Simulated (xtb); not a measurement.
# A workflow on GeNH4Cl (SMILES [NH2][GeH2][Cl])

Aim: a geometry optimisation (GFN2-xTB), then vibrational wavenumbers (GFN2-xTB) of GeNH4Cl. 

The results are computed with xtb 6.7.1.

5 further runs of the same task are left out: 1 that didn't finish, 4 set aside as unsound or not needed.

### Step 1. The molecule

GeNH4Cl: 7 atoms, total charge 0, spin state singlet. SMILES: `[NH2][GeH2][Cl]`. Geometry: relaxed at PBE0-D4/def2-TZVP. This is one conformer, not always the lowest. The run starts from this shape.

Bond lengths: N1–Ge2 1.818 Å, Ge2–Cl3 2.176 Å, N1–H4 1.010 Å, N1–H5 1.010 Å, Ge2–H6 1.530 Å, Ge2–H7 1.530 Å. Angles: N1–Ge2–Cl3 112.8°, N1–Ge2–H6 108.7°, N1–Ge2–H7 108.7°, Cl3–Ge2–H6 105.8°, Cl3–Ge2–H7 105.8°, Ge2–N1–H4 115.0°, Ge2–N1–H5 115.0°, H6–Ge2–H7 115.1°, H4–N1–H5 109.1°.

### Step 2. A structure relaxation at GFN2-xTB (GBSA chcl3) (run 1)

Contents of start.xyz:

```xyz
7

N     -0.79290     0.51550    -0.72270
Ge     0.57990     0.00330     0.35320
Cl     0.39450    -2.05460     1.03450
H     -1.70090     0.52680    -0.27960
H     -0.85890     0.01470    -1.59770
H      0.55930     0.86490     1.61720
H      1.88020     0.06130    -0.45060
```

Launch:

```sh
$ xtb start.xyz --gbsa chcl3 --gfn2 --chrg 0 --molden --opt tight --acc 0.001 | tee run.log
```

Standard output:

```text
* xtb version 6.7.1
[...]
      * Solvation model:               GBSA
        Solvent                        chcl3
[...]
        Solvent mass                       1.1938E+02 g/mol
[...]
          :  # basis functions                  28          :
[...]
          :  # electrons                        20          :
[...]
          :  Hamiltonian                  GFN2-xTB          :
[...]
          :  net charge                          0          :
          :  unpaired electrons                  0          :
[...]
   *** convergence criteria satisfied after 18 iterations ***
[...]
   *** GEOMETRY OPTIMIZATION CONVERGED AFTER 9 ITERATIONS ***
[...]
   *** convergence criteria satisfied after 3 iterations ***
[...]
         ::                     SUMMARY                     ::
         :::::::::::::::::::::::::::::::::::::::::::::::::::::
         :: total energy             -11.491079836571 Eh    ::
         :: w/o Gsasa/hb/shift       -11.485420086465 Eh    ::
         :: gradient norm              0.000087858488 Eh/a0 ::
         :: HOMO-LUMO gap              7.072770523512 eV    ::
         ::.................................................::
         :: SCC energy               -11.551449668216 Eh    ::
         :: -> isotropic ES            0.011324594374 Eh    ::
         :: -> anisotropic ES          0.001238356447 Eh    ::
         :: -> anisotropic XC          0.003552672282 Eh    ::
         :: -> dispersion             -0.003436864259 Eh    ::
         :: -> Gsolv                  -0.007522592138 Eh    ::
         ::    -> Gelec               -0.001862842032 Eh    ::
         ::    -> Gsasa               -0.009766544881 Eh    ::
         ::    -> Ghb                  0.000000000000 Eh    ::
         ::    -> Gshift               0.004106794775 Eh    ::
[...]
        10        2.0000           -0.4066803             -11.0663 (HOMO)
        11                         -0.1467607              -3.9936 (LUMO)
[...]
     #   Z          covCN         q      C6AA      α(0)
     1   7          2.554    -0.372    29.617     8.082
     2  32          3.526     0.219   169.029    23.430
     3  17          0.815    -0.229   106.291    15.772
     4   1          0.861     0.178     1.227     1.735
     5   1          0.861     0.178     1.227     1.735
     6   1          0.938     0.013     2.838     2.634
     7   1          0.938     0.013     2.836     2.633
[...]
     #   Z sym  total        # sym  WBO       # sym  WBO       # sym  WBO
 ---------------------------------------------------------------------------
     1   7      3.200 --     2      1.140     5      0.938     4      0.938
     2  32      3.895 --     1      1.140     3      1.079     6      0.813
                             7      0.813
     3  17      1.258 --     2      1.079
     4   1      0.968 --     1      0.938
     5   1      0.968 --     1      0.938
     6   1      1.000 --     2      0.813
     7   1      1.000 --     2      0.813
 ---------------------------------------------------------------------------
[...]
molecular dipole:
                 x           y           z       tot (Debye)
 q only:       -0.174       0.747      -0.397
   full:       -0.294       0.434      -0.351       1.604
molecular quadrupole (traceless):
[...]
          | TOTAL ENERGY              -11.491079836571 Eh   |
          | GRADIENT NORM               0.000087858488 Eh/α |
          | HOMO-LUMO GAP               7.072770523512 eV   |
           -------------------------------------------------
[...]
```

Standard error:

```text
normal termination of xtb
```

It took 0.054 s on 1 thread of Arm Neoverse V1, shared host.

Step by step:

| step | energy from the first frame kept (eV) |
| --- | --- |
| 0 | 0.0000 |
| 1 | -0.0234 |
| 2 | -0.0268 |
| 3 | -0.0284 |
| 4 | -0.0286 |
| 5 | -0.0287 |
| 6 | -0.0288 |
| 7 | -0.0288 |
| 8 | -0.0288 |

After the run. Bond lengths: N1–Ge2 1.805 Å, Ge2–Cl3 2.138 Å, N1–H4 1.012 Å, N1–H5 1.012 Å, Ge2–H6 1.498 Å, Ge2–H7 1.498 Å. Angles: N1–Ge2–Cl3 111.4°, N1–Ge2–H6 107.6°, N1–Ge2–H7 107.6°, Cl3–Ge2–H6 108.1°, Cl3–Ge2–H7 108.1°, Ge2–N1–H4 117.4°, Ge2–N1–H5 117.4°, H6–Ge2–H7 113.9°, H4–N1–H5 108.1°.

### Step 3. Vibrational wavenumbers at GFN2-xTB (GBSA chcl3, hess scc accuracy 0.05) (run 2)

Contents of .CHRG:

```
0
```

Contents of .UHF:

```
0
```

Contents of detailed.inp:

```
$hess
   sccacc=0.05
$end
```

Contents of mol.xyz:

```xyz
7
start
N     -0.774400     0.482941    -0.700244
Ge     0.592013    -0.015567     0.368066
Cl     0.378829    -2.041945     1.015511
H     -1.694451     0.538359    -0.283480
H     -0.861407     0.014813    -1.592737
H      0.566062     0.866147     1.579166
H      1.854554     0.087151    -0.431983
```

Launch:

```sh
$ xtb mol.xyz --gbsa chcl3 --molden --acc 0.001 --input detailed.inp --hess --gfn 2 | tee run.log
```

Standard output, cut to the lines that bear on the results:

```text
* xtb version 6.7.1
[...]
      * Solvation model:               GBSA
        Solvent                        chcl3
[...]
        Solvent mass                       1.1938E+02 g/mol
[...]
          :  # basis functions                  28          :
[...]
          :  # electrons                        20          :
[...]
          :  Hamiltonian                  GFN2-xTB          :
[...]
          :  net charge                          0          :
          :  unpaired electrons                  0          :
[...]
   *** convergence criteria satisfied after 18 iterations ***
[...]
         ::                     SUMMARY                     ::
         :::::::::::::::::::::::::::::::::::::::::::::::::::::
         :: total energy             -11.491079836577 Eh    ::
         :: w/o Gsasa/hb/shift       -11.485420086881 Eh    ::
         :: gradient norm              0.000088020064 Eh/a0 ::
         :: HOMO-LUMO gap              7.072771261227 eV    ::
         ::.................................................::
         :: SCC energy               -11.551449687287 Eh    ::
         :: -> isotropic ES            0.011324595127 Eh    ::
         :: -> anisotropic ES          0.001238354718 Eh    ::
         :: -> anisotropic XC          0.003552673108 Eh    ::
         :: -> dispersion             -0.003436864418 Eh    ::
         :: -> Gsolv                  -0.007522591357 Eh    ::
         ::    -> Gelec               -0.001862841661 Eh    ::
         ::    -> Gsasa               -0.009766544471 Eh    ::
         ::    -> Ghb                  0.000000000000 Eh    ::
         ::    -> Gshift               0.004106794775 Eh    ::
[...]
        10        2.0000           -0.4066802             -11.0663 (HOMO)
        11                         -0.1467607              -3.9936 (LUMO)
[...]
molecular dipole:
                 x           y           z       tot (Debye)
 q only:       -0.174       0.747      -0.397
   full:       -0.294       0.434      -0.351       1.604
molecular quadrupole (traceless):
[...]
          | TOTAL ENERGY              -11.491079836863 Eh   |
          | TOTAL ENTHALPY            -11.444945451338 Eh   |
          | TOTAL FREE ENERGY         -11.480603096590 Eh   |
          | GRADIENT NORM               0.000088017199 Eh/α |
[...]
```

Standard error:

```text
normal termination of xtb
```

It also wrote vibspectrum:

```text
$vibrational spectrum
#  mode     symmetry     wave number   IR intensity    selection rules
#                         cm**(-1)      (km*mol⁻¹)        IR
     1                      -0.00         0.00000          -
     2                      -0.00         0.00000          -
     3                       0.00         0.00000          -
     4                       0.00         0.00000          -
     5                       0.00         0.00000          -
     6                       0.00         0.00000          -
     7        a            166.71        38.82786         YES
     8        a            170.89        16.81665         YES
     9        a            330.68        73.20896         YES
    10        a            439.96        39.84831         YES
    11        a            502.82       371.65003         YES
    12        a            594.98         5.74221         YES
    13        a            640.11       146.28664         YES
    14        a            696.57       329.74461         YES
    15        a            789.33       137.61065         YES
    16        a            790.78       100.06699         YES
    17        a           1483.66        42.87155         YES
    18        a           1965.98       122.39826         YES
    19        a           2007.13       442.94908         YES
    20        a           3405.40        19.34080         YES
    21        a           3429.14         0.57727         YES
$end
```

It took 0.13 s on 1 thread of Arm Neoverse V1, shared host.

### Step 4. What came out

| quantity | value |
| --- | --- |
| run 1, GFN2-xTB: total energy at the end | -11.49108 Eh |
| run 1, GFN2-xTB: dipole moment | 1.60 D |
| run 1, GFN2-xTB: HOMO energy | -11.07 eV |
| run 1, GFN2-xTB: LUMO energy | -3.99 eV |
| run 1, GFN2-xTB: HOMO–LUMO gap | 7.07 eV |
| run 1, GFN2-xTB: dispersion energy | -9.02 kJ/mol |
| run 1, GFN2-xTB: solvent term in the energy | -19.8 kJ/mol |
| run 1, GFN2-xTB: mean polarisability (D4 model) | 56.0 bohr³ |
| run 2, GFN2-xTB: lowest harmonic wavenumber | 167 cm⁻¹ |
| run 2, GFN2-xTB: highest harmonic wavenumber | 3429 cm⁻¹ |
| run 2, GFN2-xTB: zero-point energy | 104.2 kJ/mol |

In words: The optimisation (run 1, GFN2-xTB) took 9 steps and changed the energy by -0.029 eV. All 15 modes (run 2, GFN2-xTB) are real, so the shape is a minimum at this level. Mulliken charges (run 2, GFN2-xTB) run from -0.37 on N1 to +0.22 on Ge2.
